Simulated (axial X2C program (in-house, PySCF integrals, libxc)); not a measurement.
# RaMo: from the state search to constants

Aim: find the lowest determinant of RaMo, scan the bond at several levels and fit the constants, once spin-free and once with spin–orbit coupling.

Program: an in-house X2C program for linear molecules on PySCF integrals. Level of theory: all-electron X2C, Ra dyall-v2z, Mo dyall-v2z. These are calculated values, not measurements.

**1. Set-up**

task.json

```json
{
 "zs": [
  88,
  42
 ],
 "q": 0,
 "bas": [
  "dyall-v2z",
  "dyall-v2z"
 ],
 "levels": [
  "PBE0",
  "HF",
  "PBE",
  "PBEsol"
 ],
 "cc": false,
 "r0": 3.39,
 "npts": 10,
 "nst": 2,
 "ntry": 6
}
```

Keys: zs atomic numbers; q charge; bas basis sets; levels methods (HF also brings MP2); cc coupled cluster on or off; r0 starting distance in Å; npts points asked for on the curve; nst determinants followed; ntry starts of the search.

The run is started by

```console
$ python so2c.py task.json out
```

Spin-free means the one-electron spin-free X2C Hamiltonian; two-component (2c) means X2C with spin–orbit coupling and atomic mean-field two-electron Coulomb and Gaunt terms. Basis: Ra dyall-v2z contracted to [13s15p10d5f], Mo dyall-v2z contracted to [9s10p7d2f]; Gaussian nuclei, density fitting. Masses: Ra 226.025 u, Mo 97.905 u.

Notation: σ, π±, δ± give the projection m of an orbital's angular momentum (0, ±1, ±2), α and β its spin, Λ and M_S the sums; ω is the projection of a spinor's total angular momentum and Ω the sum. Logs are in hartree.

The results follow Hamiltonian by Hamiltonian and level by level.

**2. Which state to follow**

PBE0 moves the distance from 3.390 Å to 3.683 Å and compares determinants there.

Spin-free determinants:

```json
{"ΔE (eV)": "0.00", "state": "M_S = 3, Λ = 0", "open shells": "beyond closed shells: 2 × σα, π+α, π-α, δ+α, δ-α"}
```

Two-component determinants:

```
ΔE (eV)  state                             open shells
   0.00  Ω = 3  excess of +ω over −ω: ω = 1/2, ω = 5/2
```

**3. PBE0, spin-free**

State followed: M_S = 3, Λ = 0 (beyond closed shells: 2 × σα, π+α, π-α, δ+α, δ-α). The scan is laid around 3.683 Å, a first estimate of the minimum, and this SCF restarts from the orbitals of the search.

Output at 3.683 Å:

```text
spin-free X2C-1e  PBE0
basis functions 231  fitting functions 1325  grid points 5807
iter        total energy     max residual
   1     -29029.650612043     3.65e-06
   2     -29029.650612045     3.49e-06
converged
one-electron -40639.51682143  Coulomb 11650.96582075  exact exchange -140.89637612  xc functional -431.24829947  nuclear repulsion 531.04506423
```

Along the bond, energies from the lowest point:

| R (Å) | E (eV) | μ (D) | HOMO (eV) | LUMO (eV) | iterations |
| --- | --- | --- | --- | --- | --- |
| 3.204 | 0.1975 | -1.56 | -3.37 | -1.53 | 12 |
| 3.352 | 0.0802 | -1.68 | -3.41 | -1.55 | 11 |
| 3.462 | 0.0310 | -1.77 | -3.44 | -1.57 | 11 |
| 3.572 | 0.0064 | -1.84 | -3.48 | -1.59 | 11 |
| 3.683 | 0.0000 | -1.90 | -3.51 | -1.61 | 2 |
| 3.812 | 0.0091 | -1.95 | -3.55 | -1.63 | 12 |
| 3.941 | 0.0305 | -1.97 | -3.58 | -1.65 | 11 |
| 4.106 | 0.0688 | -1.95 | -3.62 | -1.66 | 12 |
| 4.309 | 0.1230 | -1.87 | -3.66 | -1.68 | 12 |
| 4.604 | 0.2013 | -1.65 | -3.70 | -1.67 | 12 |

Dipoles are positive if Mo is the positive end.

Outer orbitals at the reference distance:

```tsv
symmetry	occupied	ε (eV)	atomic character
π+α	yes	-18.30	100% Ra p
π-α	yes	-18.30	100% Ra p
π+β	yes	-18.23	100% Ra p
π-β	yes	-18.23	100% Ra p
σα	yes	-18.18	98% Ra p
σβ	yes	-18.15	98% Ra p
σα	yes	-5.70	78% Mo d, 10% Mo s, 8% Ra s
π-α	yes	-5.57	98% Mo d
π+α	yes	-5.57	98% Mo d
δ+α	yes	-5.54	100% Mo d
δ-α	yes	-5.54	100% Mo d
σα	yes	-5.20	59% Mo s, 19% Mo d, 15% Ra s
σβ	yes	-4.08	61% Ra s, 26% Mo s, 7% Mo p
σα	yes	-3.51	58% Ra s, 14% Mo p, 13% Ra p
σβ	no	-1.61	33% Ra p, 30% Mo s, 20% Ra s
π+α	no	-1.12	56% Mo p, 30% Ra p, 13% Ra d
π-α	no	-1.12	56% Mo p, 30% Ra p, 13% Ra d
π+β	no	-0.91	35% Ra d, 25% Ra p, 20% Mo d
```

PBE0 fields in the half plane through the axis: z from -2.4 to 6.0 Å across, distance from the axis 0.15 to 2.25 Å upwards; Ra lies at z = 0 and Mo at z = 3.683 Å; the ELF is damped to zero where the density is low.

log10 density (e/bohr³). Ten even steps from ' ' (-3.83 ) to '@' (2.04 ):
```
  ..........::::::::................................      
........::::::::::::::::::::::::::::::::::::::::......    
......::::::::------::::::::::::::::::::--::::::::......  
....::::::------==------::::::::::--------------::::......
..::::::----==========------::--------========----::::....
..::::----==++++++++++==----------====++++++++==----::::..
..::::--==++++**##**++++==--------==++******++++==--::::..
..::::--==++**##@@##**++==------====++**@@%%**++==--::::..
```

ELF. Ten even steps from '0' (0.01 ) to '9' (0.76 ):
```
58986543332222223334444432100
78753222211112345544444444310
87532222322112466544444444431
85322356764211466433444444542
74223689898521465445554434453
63236885458842364358997533454
52248847874862354489479743444
42259754745772354592988843345
```

Re = 3.675 Å, ωe = 66.6 cm⁻¹, ωexe = 0.241 cm⁻¹, Be = 0.01827 cm⁻¹, De = 0.435 eV, μ = -1.90 D.

**4. HF, spin-free**

The SCF at the reference distance of 3.683 Å:

```text
spin-free X2C-1e  HF
basis functions 231  fitting functions 1325  grid points 5807
iter        total energy     max residual
   1     -29021.091440931     8.62e-01
   2     -29021.137362776     8.33e-03
   3     -29021.139299196     2.09e-03
   4     -29021.139777166     1.13e-03
   5     -29021.139990266     9.19e-04
   6     -29021.140165935     6.61e-04
   7     -29021.140258670     4.74e-04
   8     -29021.140359700     2.43e-04
   9     -29021.140391213     1.08e-04
  10     -29021.140395783     3.70e-05
  11     -29021.140396546     1.86e-05
  12     -29021.140396680     1.06e-05
  13     -29021.140396744     8.54e-06
  14     -29021.140396785     5.98e-06
  15     -29021.140396808     4.05e-06
  16     -29021.140396817     3.08e-06
  17     -29021.140396824     1.74e-06
  18     -29021.140396827     5.36e-07
  19     -29021.140396827     1.66e-07
converged
one-electron -40636.50017220  Coulomb 11648.05062631  exact exchange -563.73591517  xc functional 0.00000000  nuclear repulsion 531.04506423
```

No constants are quoted: the lowest point is the long end of the scan.

**5. PBE, spin-free**

The SCF at the reference distance of 3.683 Å:

```text
spin-free X2C-1e  PBE
basis functions 231  fitting functions 1325  grid points 5807
iter        total energy     max residual
   1     -29030.008379421     2.92e-01
   2     -29030.013613974     8.69e-03
   3     -29030.009553312     2.01e-02
   4     -29030.014003547     3.98e-03
   5     -29030.014380244     5.25e-04
   6     -29030.014392632     2.28e-04
   7     -29030.014393983     3.92e-05
   8     -29030.014394062     2.24e-05
   9     -29030.014394096     6.73e-06
  10     -29030.014394100     1.57e-06
  11     -29030.014394101     3.13e-07
converged
one-electron -40638.84390991  Coulomb 11650.24215858  exact exchange 0.00000000  xc functional -572.45770700  nuclear repulsion 531.04506423
```

Re = 3.583 Å, ωe = 74.5 cm⁻¹, ωexe = 0.241 cm⁻¹, Be = 0.01922 cm⁻¹, De = 0.577 eV, μ = -2.20 D.

**6. PBEsol, spin-free**

Output at 3.683 Å:

```text
spin-free X2C-1e  PBEsol
basis functions 231  fitting functions 1325  grid points 5807
iter        total energy     max residual
   1     -29020.792590143     1.12e+00
   2     -29020.801686363     1.32e-02
   3     -29020.794106450     2.82e-02
   4     -29020.800955294     1.12e-02
   5     -29020.803195591     7.45e-04
   6     -29020.803220332     4.35e-04
   7     -29020.803224197     8.84e-05
   8     -29020.803224490     2.18e-05
   9     -29020.803224533     8.16e-06
  10     -29020.803224544     3.38e-06
  11     -29020.803224546     1.35e-06
converged
one-electron -40638.02203308  Coulomb 11649.32998277  exact exchange 0.00000000  xc functional -563.15623847  nuclear repulsion 531.04506423
```

Re = 3.511 Å, ωe = 79.7 cm⁻¹, ωexe = 0.248 cm⁻¹, Be = 0.02001 cm⁻¹, De = 0.665 eV, μ = -2.19 D.

**7. Correlated methods, spin-free**

Correlated methods: 24 electrons correlated (frozen shells, counted by type: Ra 5 s, 4 p, 3 d, 1 f; Mo 3 s, 2 p, 1 d), 216 virtual spinors in MP2.

MP2: Re = 3.724 Å, ωe = 61.3 cm⁻¹, Be = 0.01779 cm⁻¹, De = 0.313 eV.

**8. The spin-free curves together**

Energy (eV) of the followed determinant, spin-free, from each level's lowest point:

| R (Å) | PBE0 | HF | MP2 | PBE | PBEsol |
| --- | --- | --- | --- | --- | --- |
| 3.204 | 0.197 | 0.647 | 0.227 | 0.147 | 0.101 |
| 3.352 | 0.080 | 0.436 | 0.099 | 0.047 | 0.022 |
| 3.462 | 0.031 | 0.318 | 0.043 | 0.011 | 0.000 |
| 3.572 | 0.006 | 0.228 | 0.012 | 0.000 | 0.001 |
| 3.683 | 0.000 | 0.160 | 0.000 | 0.006 | 0.018 |
| 3.812 | 0.009 | 0.102 | 0.002 | 0.029 | 0.051 |
| 3.941 | 0.031 | 0.062 | 0.017 | 0.063 | 0.095 |
| 4.106 | 0.069 | 0.029 | 0.044 | 0.116 | 0.158 |
| 4.309 | 0.123 | 0.009 | 0.083 | 0.186 | 0.237 |
| 4.604 | 0.201 | 0.000 | 0.138 | 0.284 | 0.345 |

**9. PBE0, 2c**

State followed: Ω = 3 (excess of +ω over −ω: ω = 1/2, ω = 5/2). The scan is laid around 3.683 Å, a first estimate of the minimum, and this SCF restarts from the orbitals of the search.

Output at 3.683 Å:

```text
two-component X2C + atomic mean field  PBE0
basis functions 231  fitting functions 1325  grid points 5807
iter        total energy     max residual
   1     -29045.808042503     2.03e-06
   2     -29045.808042504     2.92e-06
converged
one-electron -40625.78178211  Coulomb 11649.21934752  exact exchange -140.91772773  xc functional -431.45354957  nuclear repulsion 531.04506423  atomic mean-field constant -27.91939485
```

Along the bond, energies from the lowest point:

| R (Å) | E (eV) | μ (D) | HOMO (eV) | LUMO (eV) | iterations |
| --- | --- | --- | --- | --- | --- |
| 3.204 | 0.1886 | -1.51 | -3.39 | -1.57 | 12 |
| 3.352 | 0.0745 | -1.63 | -3.43 | -1.58 | 11 |
| 3.462 | 0.0274 | -1.72 | -3.46 | -1.60 | 11 |
| 3.572 | 0.0047 | -1.80 | -3.49 | -1.62 | 11 |
| 3.683 | 0.0000 | -1.86 | -3.52 | -1.63 | 2 |
| 3.812 | 0.0108 | -1.91 | -3.56 | -1.65 | 12 |
| 3.941 | 0.0337 | -1.94 | -3.59 | -1.67 | 11 |
| 4.106 | 0.0736 | -1.92 | -3.63 | -1.69 | 12 |
| 4.309 | 0.1293 | -1.84 | -3.67 | -1.69 | 12 |
| 4.604 | 0.2089 | -1.62 | -3.72 | -1.69 | 12 |

Dipoles are positive if Mo is the positive end.

Outer spinors at the reference distance:

| ω | occupied | ε (eV) | atomic character | λ mixture |
| --- | --- | --- | --- | --- |
| -1/2 | yes | -22.30 | 100% Ra p | 68% π, 32% σ |
| 1/2 | yes | -22.28 | 100% Ra p | 67% π, 33% σ |
| 3/2 | yes | -16.64 | 100% Ra p | 100% π |
| -3/2 | yes | -16.56 | 100% Ra p | 100% π |
| -1/2 | yes | -16.55 | 98% Ra p | 68% σ, 32% π |
| 1/2 | yes | -16.53 | 98% Ra p | 67% σ, 33% π |
| 1/2 | yes | -5.71 | 78% Mo d, 9% Mo s, 8% Ra s | 100% σ |
| -3/2 | yes | -5.63 | 100% Mo d | 100% δ |
| -1/2 | yes | -5.62 | 98% Mo d | 100% π |
| 3/2 | yes | -5.53 | 98% Mo d | 100% π |
| 5/2 | yes | -5.46 | 100% Mo d | 100% δ |
| 1/2 | yes | -5.20 | 60% Mo s, 19% Mo d, 15% Ra s | 100% σ |
| -1/2 | yes | -4.09 | 61% Ra s, 26% Mo s, 7% Mo p | 100% σ |
| 1/2 | yes | -3.52 | 58% Ra s, 14% Mo p, 13% Ra p | 100% σ |
| -1/2 | no | -1.63 | 35% Ra p, 27% Mo s, 20% Ra s | 96% σ, 4% π |
| -1/2 | no | -1.18 | 49% Mo p, 37% Ra p, 10% Ra d | 96% π, 4% σ |
| 3/2 | no | -1.06 | 59% Mo p, 22% Ra p, 17% Ra d | 100% π |
| 1/2 | no | -1.02 | 34% Ra p, 25% Ra d, 24% Mo p | 86% π, 14% σ |

PBE0 fields in the half plane through the axis: z from -2.4 to 6.0 Å across, distance from the axis 0.15 to 2.25 Å upwards; Ra lies at z = 0 and Mo at z = 3.683 Å; the ELF is damped to zero where the density is low.

log10 density (e/bohr³). Ten even steps from '0' (-3.83 ) to '9' (2.04 ):
```
01111122221111111111111111000
11112222222222222222222211100
11122223332222222222322221110
11222333433322222333333322111
12223344444333233334444332211
12233455555433333445555433221
12234556765543333456665543221
22234567976543334456986543221
```

ELF. Ten even steps from '0' (0.01 ) to '9' (0.76 ):
```
57887543332222223334444332100
78754322221122345444444444310
87532223322112466544444444431
85322356764212466433444444542
74223688888521465445554434453
63236875458842364358997533454
53248847875862354489479743444
53258754745762354592988843344
```

Re = 3.662 Å, ωe = 67.4 cm⁻¹, ωexe = 0.242 cm⁻¹, Be = 0.0184 cm⁻¹, De = 0.444 eV, μ = -1.85 D.

**10. HF, 2c**

The SCF at the reference distance of 3.683 Å:

```text
two-component X2C + atomic mean field  HF
basis functions 231  fitting functions 1325  grid points 5807
iter        total energy     max residual
   1     -29037.107676128     9.21e-01
   2     -29037.153871771     9.18e-03
   3     -29037.155889591     2.07e-03
   4     -29037.156432662     1.14e-03
   5     -29037.156693853     9.27e-04
   6     -29037.156945587     6.64e-04
   7     -29037.157105876     5.07e-04
   8     -29037.157321988     3.92e-04
   9     -29037.157421824     2.78e-04
  10     -29037.157455950     2.06e-04
  11     -29037.157473963     1.61e-04
  12     -29037.157485933     1.15e-04
  13     -29037.157493915     6.38e-05
  14     -29037.157496833     2.37e-05
  15     -29037.157497274     1.45e-05
  16     -29037.157497393     1.04e-05
  17     -29037.157497443     7.07e-06
  18     -29037.157497465     4.28e-06
  19     -29037.157497472     2.49e-06
  20     -29037.157497475     1.10e-06
  21     -29037.157497476     4.92e-07
converged
one-electron -40622.76361279  Coulomb 11646.30410101  exact exchange -563.82365508  xc functional 0.00000000  nuclear repulsion 531.04506423  atomic mean-field constant -27.91939485
```

No constants are quoted: the lowest point is the long end of the scan.

**11. PBE, 2c**

The SCF at the reference distance of 3.683 Å:

```text
two-component X2C + atomic mean field  PBE
basis functions 231  fitting functions 1325  grid points 5807
iter        total energy     max residual
   1     -29046.214918362     3.12e-01
   2     -29046.220198227     8.75e-03
   3     -29046.216126950     2.02e-02
   4     -29046.220582978     4.01e-03
   5     -29046.220963541     5.49e-04
   6     -29046.220976986     2.27e-04
   7     -29046.220978422     3.60e-05
   8     -29046.220978501     2.43e-05
   9     -29046.220978540     7.20e-06
  10     -29046.220978545     1.69e-06
  11     -29046.220978546     3.15e-07
converged
one-electron -40625.09331524  Coulomb 11648.48086289  exact exchange 0.00000000  xc functional -572.73419557  nuclear repulsion 531.04506423  atomic mean-field constant -27.91939485
```

Re = 3.571 Å, ωe = 75.3 cm⁻¹, ωexe = 0.243 cm⁻¹, Be = 0.01935 cm⁻¹, De = 0.587 eV, μ = -2.15 D.

**12. PBEsol, 2c**

Output at 3.683 Å:

```text
two-component X2C + atomic mean field  PBEsol
basis functions 231  fitting functions 1325  grid points 5807
iter        total energy     max residual
   1     -29036.999540606     1.12e+00
   2     -29037.008622868     1.29e-02
   3     -29037.000965788     2.84e-02
   4     -29037.007870631     1.13e-02
   5     -29037.010135693     7.42e-04
   6     -29037.010160931     4.34e-04
   7     -29037.010164881     8.88e-05
   8     -29037.010165184     2.27e-05
   9     -29037.010165232     8.46e-06
  10     -29037.010165245     3.45e-06
  11     -29037.010165247     1.31e-06
  12     -29037.010165247     2.48e-07
converged
one-electron -40624.26451655  Coulomb 11647.56151160  exact exchange 0.00000000  xc functional -563.43282967  nuclear repulsion 531.04506423  atomic mean-field constant -27.91939485
```

Re = 3.500 Å, ωe = 80.6 cm⁻¹, ωexe = 0.257 cm⁻¹, Be = 0.02015 cm⁻¹, De = 0.677 eV, μ = -2.14 D.

**13. Correlated methods, 2c**

Correlated methods: 24 electrons correlated (frozen shells, counted by type: Ra 5 s, 4 p, 3 d, 1 f; Mo 3 s, 2 p, 1 d), 211 virtual spinors in MP2.

MP2: Re = 3.733 Å, ωe = 62.3 cm⁻¹, Be = 0.01771 cm⁻¹, De = 0.254 eV.

**14. The 2c curves together**

Energy (eV) of the followed determinant, 2c, from each level's lowest point:

| R (Å) | PBE0 | HF | MP2 | PBE | PBEsol |
| --- | --- | --- | --- | --- | --- |
| 3.204 | 0.189 | 0.628 | 0.239 | 0.139 | 0.095 |
| 3.352 | 0.074 | 0.419 | 0.106 | 0.043 | 0.020 |
| 3.462 | 0.027 | 0.304 | 0.047 | 0.009 | 0.000 |
| 3.572 | 0.005 | 0.215 | 0.014 | 0.000 | 0.003 |
| 3.683 | 0.000 | 0.149 | 0.000 | 0.008 | 0.022 |
| 3.812 | 0.011 | 0.093 | 0.002 | 0.033 | 0.057 |
| 3.941 | 0.034 | 0.055 | 0.016 | 0.068 | 0.102 |
| 4.106 | 0.074 | 0.024 | 0.044 | 0.123 | 0.167 |
| 4.309 | 0.129 | 0.006 | 0.086 | 0.194 | 0.248 |
| 4.604 | 0.209 | 0.000 | 0.146 | 0.293 | 0.357 |

The whole job took 5.5 min on 1 thread of Arm Neoverse N1, shared host.

**15. What came out**

Lowest determinant that the search found at its distance, spin-free: M_S = 3, Λ = 0 (beyond closed shells: 2 × σα, π+α, π-α, δ+α, δ-α).

Lowest determinant that the search found at its distance, 2c: Ω = 3 (excess of +ω over −ω: ω = 1/2, ω = 5/2).

| Hamiltonian | level | Re (Å) | ωe (cm⁻¹) | De (eV) | μ (D) |
| --- | --- | --- | --- | --- | --- |
| spin-free | PBE0 | 3.675 | 66.6 | 0.435 | -1.90 |
| spin-free | MP2 | 3.724 | 61.3 | 0.313 | n/a |
| spin-free | PBE | 3.583 | 74.5 | 0.577 | -2.20 |
| spin-free | PBEsol | 3.511 | 79.7 | 0.665 | -2.19 |
| 2c | PBE0 | 3.662 | 67.4 | 0.444 | -1.85 |
| 2c | MP2 | 3.733 | 62.3 | 0.254 | n/a |
| 2c | PBE | 3.571 | 75.3 | 0.587 | -2.15 |
| 2c | PBEsol | 3.500 | 80.6 | 0.677 | -2.14 |

Dipoles are positive if Mo is the positive end. No constants: spin-free HF (the lowest point is the long end of the scan); 2c HF (the lowest point is the long end of the scan).

Time per point (s) on 1 thread of Arm Neoverse N1, shared host (2c runs); the times are rough: PBE0 3, MP2 4.2, PBE 0.85, PBEsol 0.86.

At MP2, going from spin-free to two-component changes Re by +9 mÅ, ωe by +1.6 %, which is small (part of it comes from the scalar share of the two-electron terms). It costs about 1.8 times the time. De moves by -0.06 eV; both De rest on single-determinant atoms, which can miss part of an open shell's spin–orbit lowering.

De refers to Ra + Mo, each in the lowest determinant found, which need not be this curve's own limit. The state is a single determinant with fixed occupations, the lowest that a limited PBE0 search found. De is counted from the lowest determinant-based energies of the atoms at the same level, without counterpoise correction. Density functionals use the spin component along the axis (collinear). With several unpaired electrons one determinant need not be a pure state.
